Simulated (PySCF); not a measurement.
# RhBr4−: ligand-field states, part 2 of 2

PySCF 2.14.0. Atoms count from 0.

### 5 Ligand-field states: state-averaged CASSCF (bond length × 1.04) in water

The job: settings as JSON, then the geometry in Å.

```
{"job": {"kind": "lf", "basis": {"metal": "x2c-TZVPall", "ligand": "x2c-SVPall"}, "nevpt": true, "solvent": "water", "reuse": true}, "charge": -1, "metal": "Rh", "open_shell": "d6"}
Rh     0.000000     0.000000     0.000000
Br     1.444068     1.444068     1.444069
Br    -1.444068    -1.444068     1.444069
Br    -1.444068     1.444068    -1.444069
Br     1.444068    -1.444068    -1.444069
```

Method: state-averaged CASSCF of the metal d shell, SC-NEVPT2 on the averaged canonical orbitals, state-interaction spin-orbit coupling.

Log:

```text
basis functions 191, electrons 186, active (6e, 5o)
start from the orbitals of the previous structure
stage 1: DIIS on the effective Fock matrix, level shift 0.30
cycle   1  E = -15194.2382306655  dE = -1.519e+04  max|g| = 5.646e+00
cycle   2  E = -15197.2927144767  dE = -3.054e+00  max|g| = 4.693e-01
cycle   3  E = -15197.3892369811  dE = -9.652e-02  max|g| = 1.022e-01
cycle   4  E = -15197.3978309996  dE = -8.594e-03  max|g| = 5.442e-02
cycle   5  E = -15197.4031003052  dE = -5.269e-03  max|g| = 3.013e-02
cycle   6  E = -15197.4038632455  dE = -7.629e-04  max|g| = 2.288e-02
cycle   7  E = -15197.4042617306  dE = -3.985e-04  max|g| = 1.515e-02
cycle   8  E = -15197.4044217257  dE = -1.600e-04  max|g| = 6.920e-03
cycle   9  E = -15197.4044523983  dE = -3.067e-05  max|g| = 3.931e-03
cycle  10  E = -15197.4044754900  dE = -2.309e-05  max|g| = 3.529e-03
cycle  11  E = -15197.4044921001  dE = -1.661e-05  max|g| = 2.704e-03
cycle  12  E = -15197.4044995520  dE = -7.452e-06  max|g| = 2.172e-03
cycle  13  E = -15197.4045031900  dE = -3.638e-06  max|g| = 1.944e-03
cycle  14  E = -15197.4045039439  dE = -7.540e-07  max|g| = 1.905e-03
cycle  15  E = -15197.4045027329  dE =  1.211e-06  max|g| = 2.055e-03
cycle  16  E = -15197.4045014839  dE =  1.249e-06  max|g| = 2.191e-03
cycle  17  E = -15197.4044998527  dE =  1.631e-06  max|g| = 2.331e-03
cycle  18  E = -15197.4044976379  dE =  2.215e-06  max|g| = 2.444e-03
cycle  19  E = -15197.4044918881  dE =  5.750e-06  max|g| = 2.775e-03
cycle  20  E = -15197.4044814803  dE =  1.041e-05  max|g| = 3.285e-03
cycle  21  E = -15197.4044596742  dE =  2.181e-05  max|g| = 4.174e-03
cycle  22  E = -15197.4044182222  dE =  4.145e-05  max|g| = 5.476e-03
cycle  23  E = -15197.4043375605  dE =  8.066e-05  max|g| = 6.950e-03
cycle  24  E = -15197.4041629308  dE =  1.746e-04  max|g| = 9.426e-03
cycle  25  E = -15197.4037411353  dE =  4.218e-04  max|g| = 1.155e-02
cycle  26  E = -15197.4025314276  dE =  1.210e-03  max|g| = 2.231e-02
stage 2: quasi-Newton rotations from the point of smallest gradient
cycle  29  E = -15197.4045094880  dE = -5.544e-06  max|g| = 9.573e-04
cycle  30  E = -15197.4045133008  dE = -3.813e-06  max|g| = 4.132e-04
cycle  31  E = -15197.4045136596  dE = -3.587e-07  max|g| = 1.491e-04
cycle  32  E = -15197.4045136869  dE = -2.738e-08  max|g| = 3.115e-05
cycle  33  E = -15197.4045136903  dE = -3.338e-09  max|g| = 8.138e-06
converged average energy = -15197.4045136903

 mult deg   label        CASSCF/cm-1   NEVPT2/cm-1
   5   2   5E                  0.0           0.0
   3   3   3T1              7345.6         554.5
   1   2   1E              13051.3        6235.0
   1   3   1T2             13813.6        6540.6
   3   3   3T1             12064.0        9793.8
   5   3   5T2              6216.8        9816.9
   3   3   3T2             12620.5       10609.0
   3   2   3E              12749.9       11268.9
   1   1   1A1             17337.1       11857.5
   3   1   3A1             15599.0       12412.6
   3   1   3A2             15096.9       12766.6
   1   3   1T2             18022.1       15649.5
   3   2   3E              17368.8       15690.3
   1   1   1A2             19246.9       16818.5
   1   3   1T1             19519.6       17228.1
   3   3   3T1             18236.6       17879.0
   1   2   1E              22905.6       18777.9
   3   3   3T2             19325.4       20075.6
   3   2   3E              22118.4       20581.4
   3   3   3T2             23094.5       20752.7
   3   3   3T1             21382.4       22379.2
   1   1   1A1             31982.6       25374.5
   1   3   1T1             28827.6       25421.8
   3   3   3T2             24699.8       25552.4
   1   3   1T2             29822.8       25682.8
   1   3   1T2             25579.7       26612.1
   1   2   1E              26582.2       26936.3
   3   3   3T1             26592.6       27308.6
   1   1   1A1             27310.5       27457.4
   1   1   1A2             32849.9       30550.5
   3   1   3A2             36734.4       30830.0
   1   3   1T2             34045.7       31633.2
   3   3   3T1             35871.3       31949.8
   1   3   1T1             34010.7       33468.8
   1   2   1E              41622.9       36385.4
   3   3   3T1             41383.8       37499.8
   1   3   1T1             41373.6       37830.1
   3   3   3T2             41078.4       37973.5
   1   3   1T2             48815.5       43945.6
   1   3   1T2             54779.9       45218.1
   1   2   1E              55421.3       45339.7
   1   1   1A1             47066.1       45896.9
   1   1   1A1             70936.9       55869.7

spin-orbit levels / cm-1
      0.00  x1  5E 0.62 3T1 0.37
    169.11  x3  5E 0.63 3T1 0.35
    294.78  x2  5E 0.62 3T1 0.37
    561.19  x3  5E 0.63 3T1 0.35
   1091.21  x1  5E 1.00
   1909.34  x3  3T1 0.63 5E 0.36
   2189.37  x2  3T1 0.62 5E 0.37
   2388.34  x3  3T1 0.63 5E 0.35
   2473.18  x1  3T1 0.61 5E 0.37
   6876.17  x1  1E 0.89 3T2 0.08
   6876.18  x1  1E 0.89 3T2 0.08
   7113.88  x2  1T2 0.85 3T1 0.06 3T2 0.04
   7113.89  x1  1T2 0.85 3T1 0.06 3T2 0.04
   9994.57  x1  5T2 0.53 3T1 0.34 3T2 0.07
   9994.59  x1  5T2 0.53 3T1 0.34 3T2 0.07
  10016.09  x3  5T2 0.69 3T2 0.15 3T1 0.09
  10038.52  x1  5T2 0.66 3T2 0.20 3T1 0.13
  10038.54  x2  5T2 0.66 3T2 0.20 3T1 0.13
  10107.32  x3  3T1 0.51 5T2 0.39 1T2 0.07
  10203.97  x1  5T2 0.57 3T1 0.39
  10332.22  x2  5T2 0.59 3T1 0.31 3T2 0.09
  10332.24  x1  5T2 0.59 3T1 0.31 3T2 0.09
  10665.97  x2  3T1 0.58 3T2 0.22 5T2 0.17
  11435.05  x3  5T2 0.62 3T1 0.27 3E 0.07
  11531.70  x1  3T2 0.99
  11951.12  x2  3T1 0.38 5T2 0.34 3E 0.13
  11951.13  x1  3T1 0.38 5T2 0.34 3E 0.13
  12088.44  x3  3T2 0.69 3E 0.15 5T2 0.12
  12258.16  x1  5T2 0.35 3T1 0.33 1A1 0.30
  12300.85  x3  3E 0.78 3T2 0.11 5T2 0.08
```

Run time: 41 s. Hardware: 1 thread of Arm Neoverse V2, shared host; peak memory 0.62 GiB.

Warnings kept with the result: strongly covalent, metal-shell active space is small for this complex.

In short:

```csv
quantity,value
spin-orbit constant ζ,848 cm⁻¹
```

Powder susceptibility:

```csv
T (K),χT (cm³ K/mol),μ(eff)
2,0.046,0.61
20,0.462,1.92
100,1.884,3.88
300,2.412,4.39
```

### 6 Ligand-field states: state-averaged CASSCF (bond length × 1.08) in water

The job: settings as JSON, then the geometry in Å.

```
{"job": {"kind": "lf", "basis": {"metal": "x2c-TZVPall", "ligand": "x2c-SVPall"}, "nevpt": true, "solvent": "water", "reuse": true}, "charge": -1, "metal": "Rh", "open_shell": "d6"}
Rh     0.000000     0.000000     0.000000
Br     1.499609     1.499609     1.499610
Br    -1.499609    -1.499609     1.499610
Br    -1.499609     1.499609    -1.499610
Br     1.499609    -1.499609    -1.499610
```

Method: state-averaged CASSCF of the metal d shell, SC-NEVPT2 on the averaged canonical orbitals, state-interaction spin-orbit coupling.

Log:

```text
basis functions 191, electrons 186, active (6e, 5o)
start from the orbitals of the previous structure
stage 1: DIIS on the effective Fock matrix, level shift 0.30
cycle   1  E = -15196.9331330658  dE = -1.520e+04  max|g| = 1.952e+00
cycle   2  E = -15197.3815820105  dE = -4.484e-01  max|g| = 1.678e-01
cycle   3  E = -15197.3969647816  dE = -1.538e-02  max|g| = 4.112e-02
cycle   4  E = -15197.3964449833  dE =  5.198e-04  max|g| = 5.364e-02
cycle   5  E = -15197.3974185571  dE = -9.736e-04  max|g| = 2.955e-02
cycle   6  E = -15197.4001615826  dE = -2.743e-03  max|g| = 1.451e-02
cycle   7  E = -15197.4007423319  dE = -5.807e-04  max|g| = 6.352e-03
cycle   8  E = -15197.4007687357  dE = -2.640e-05  max|g| = 8.762e-03
cycle   9  E = -15197.4007749972  dE = -6.262e-06  max|g| = 7.852e-03
cycle  10  E = -15197.4007351759  dE =  3.982e-05  max|g| = 7.469e-03
cycle  11  E = -15197.4005989760  dE =  1.362e-04  max|g| = 9.972e-03
cycle  12  E = -15197.4002702298  dE =  3.287e-04  max|g| = 1.510e-02
cycle  13  E = -15197.3994834788  dE =  7.868e-04  max|g| = 2.340e-02
cycle  14  E = -15197.3972567856  dE =  2.227e-03  max|g| = 3.873e-02
cycle  15  E = -15197.3925974339  dE =  4.659e-03  max|g| = 6.028e-02
stage 2: quasi-Newton rotations from the point of smallest gradient
cycle  17  E = -15197.4007931008  dE = -5.077e-05  max|g| = 7.871e-03
cycle  18  E = -15197.4008768372  dE = -8.374e-05  max|g| = 1.357e-03
cycle  19  E = -15197.4008787842  dE = -1.947e-06  max|g| = 2.933e-04
cycle  20  E = -15197.4008789187  dE = -1.345e-07  max|g| = 8.501e-05
cycle  21  E = -15197.4008789324  dE = -1.368e-08  max|g| = 1.773e-05
cycle  22  E = -15197.4008789334  dE = -9.404e-10  max|g| = 5.788e-06
converged average energy = -15197.4008789334

 mult deg   label        CASSCF/cm-1   NEVPT2/cm-1
   5   2   5E                  0.0           0.0
   3   3   3T1              8746.2        1380.0
   1   2   1E              14595.4        7376.6
   1   3   1T2             15310.2        7515.8
   5   3   5T2              5170.1        9358.3
   3   3   3T1             12463.2       10081.7
   3   3   3T2             12964.0       11020.9
   3   2   3E              13081.9       11702.2
   3   1   3A1             16033.7       12841.8
   1   1   1A1             18468.8       12962.3
   3   1   3A2             15352.0       13114.8
   1   3   1T2             18577.3       16215.3
   3   2   3E              17486.7       16334.0
   1   1   1A2             19754.5       17425.6
   1   3   1T1             19974.6       17838.4
   3   3   3T1             17996.3       18234.6
   1   2   1E              23524.9       19522.7
   3   2   3E              21986.3       20300.8
   3   3   3T2             18850.4       20366.6
   3   3   3T2             23284.0       21596.3
   3   3   3T1             21049.9       22473.4
   3   3   3T2             24332.2       25236.4
   1   3   1T2             30249.8       26615.9
   1   1   1A1             32914.8       26717.2
   1   3   1T2             25147.5       26721.4
   1   3   1T1             29259.7       26732.1
   1   2   1E              26369.1       26931.7
   1   1   1A1             27100.9       27621.9
   3   3   3T1             25847.0       27634.0
   1   1   1A2             32895.9       30886.1
   3   1   3A2             36742.8       30991.0
   1   3   1T2             34005.5       31752.8
   3   3   3T1             36012.0       31803.6
   1   3   1T1             33571.2       33554.6
   1   2   1E              42011.0       36941.8
   1   3   1T1             41411.9       37571.8
   3   3   3T2             40648.4       37657.4
   3   3   3T1             41526.4       37978.9
   1   3   1T2             48663.4       44213.4
   1   1   1A1             46199.0       45115.7
   1   3   1T2             55447.7       45648.2
   1   2   1E              56264.2       46208.3
   1   1   1A1             72060.3       56454.2

spin-orbit levels / cm-1
      0.00  x1  5E 0.74 3T1 0.24
    158.90  x3  5E 0.77 3T1 0.22
    287.80  x2  5E 0.78 3T1 0.20
    527.56  x3  5E 0.83 3T1 0.16
    868.05  x1  5E 1.00
   2312.96  x3  3T1 0.82 5E 0.16
   2580.12  x2  3T1 0.78 5E 0.21
   2743.20  x3  3T1 0.77 5E 0.21
   2780.43  x1  3T1 0.73 5E 0.24
   7669.90  x1  1E 0.81 3T2 0.11 5T2 0.04
   7669.91  x1  1E 0.81 3T2 0.11 5T2 0.04
   7722.82  x2  1T2 0.76 3T1 0.09 3T2 0.05
   7722.83  x1  1T2 0.76 3T1 0.09 3T2 0.05
   9456.65  x3  5T2 0.81 3T2 0.06 1T2 0.05
   9563.88  x1  5T2 0.79 3T2 0.14 3T1 0.05
   9563.89  x2  5T2 0.79 3T2 0.14 3T1 0.05
   9613.13  x2  5T2 0.69 3T1 0.15 1E 0.11
   9815.96  x3  5T2 0.54 3T1 0.35 1T2 0.09
   9845.29  x1  5T2 0.73 3T1 0.24
   9921.62  x3  5T2 0.76 3T1 0.21
  10579.15  x2  3T1 0.76 3T2 0.12 5T2 0.09
  11129.02  x3  3T1 0.47 5T2 0.43 3E 0.04
  11668.53  x1  3T2 0.99
  11925.02  x2  3T1 0.57 5T2 0.21 3T2 0.14
  11925.03  x1  3T1 0.57 5T2 0.21 3T2 0.14
  12192.49  x3  3T2 0.76 3E 0.13 5T2 0.07
  12379.37  x1  3T1 0.60 5T2 0.24 1A1 0.14
  12446.88  x3  3E 0.69 3T2 0.23 5T2 0.06
  12699.39  x3  3E 0.79 3T2 0.08 1T2 0.05
  12721.73  x1  3T2 0.45 3E 0.24 3T1 0.15
```

Run time: 31 s. Hardware: 1 thread of Arm Neoverse V2, shared host; peak memory 0.62 GiB.

Warnings kept with the result: strongly covalent, metal-shell active space is small for this complex.

From this job:

```csv
quantity,value
spin-orbit constant ζ,886 cm⁻¹
```

Powder susceptibility:

```csv
T (K),χT (cm³ K/mol),μ(eff)
2,0.054,0.66
20,0.541,2.08
100,2.145,4.14
300,2.740,4.68
```

### 7 The runs side by side

From the NEVPT2 states (cm⁻¹; the spread is that of the fitted one-electron ligand-field levels):

```csv
step,setting,ground state,next state,orbital spread,Racah B,ζ,"μ(eff), 300 K"
2,as given,3T1,5E at 645,9774,550,798,3.84
3,bond length × 0.92,3T1,1E at 4042,12260,477,648,3.10
4,bond length × 0.96,3T1,5E at 2225,10853,525,732,3.34
5,bond length × 1.04,5E,3T1 at 554,9347,516,848,4.39
6,bond length × 1.08,5E,3T1 at 1380,8766,529,886,4.68
```

### 8 Outcome

This closing draws on all 2 parts.

```
                                                         quantity       value
   spin-orbit constant ζ (step 2, state-averaged CASSCF in water)    798 cm⁻¹
ground multiplicity, μ(eff) at 300 K (step 2, 4 donors at 2.40 Å)  3, 3.84 μB
ground multiplicity, μ(eff) at 300 K (step 3, 4 donors at 2.21 Å)  3, 3.10 μB
ground multiplicity, μ(eff) at 300 K (step 4, 4 donors at 2.31 Å)  3, 3.34 μB
ground multiplicity, μ(eff) at 300 K (step 5, 4 donors at 2.50 Å)  5, 4.39 μB
ground multiplicity, μ(eff) at 300 K (step 6, 4 donors at 2.60 Å)  5, 4.68 μB
```

In step 2 ζ is 58 % of the free ion's 1386 cm⁻¹: an effective value, diluted by mixing with the ligands. In step 2 the ground spin is not settled: NEVPT2 puts multiplicity 3 lowest, 645 cm⁻¹ below multiplicity 5, and CASSCF favours 5. In step 2, χT goes from 0.04 at 2 K to 1.84 cm³ K/mol at 300 K, as higher levels fill or mix in. In step 3 the ground spin is not settled: NEVPT2 puts multiplicity 3 lowest, 4042 cm⁻¹ below multiplicity 1, and CASSCF favours 5. In step 4 the ground spin is not settled: NEVPT2 puts multiplicity 3 lowest, 2225 cm⁻¹ below multiplicity 5, and CASSCF favours 5. In step 5 the ground spin is not settled: NEVPT2 puts multiplicity 5 lowest, 554 cm⁻¹ below multiplicity 3, within the method's error. In step 6 the ground spin is not settled: NEVPT2 puts multiplicity 5 lowest, 1380 cm⁻¹ below multiplicity 3, within the method's error. The spread of the ligand-field levels runs from 8766 cm⁻¹ (bond length × 1.08) to 12260 cm⁻¹ (bond length × 0.92); μ(eff) at 300 K: 3.10 to 4.68 μB; the ground multiplicity changes (3, 5). The bonding is strongly covalent, and an active space of the metal's shell alone is small for it, so these values are rough.
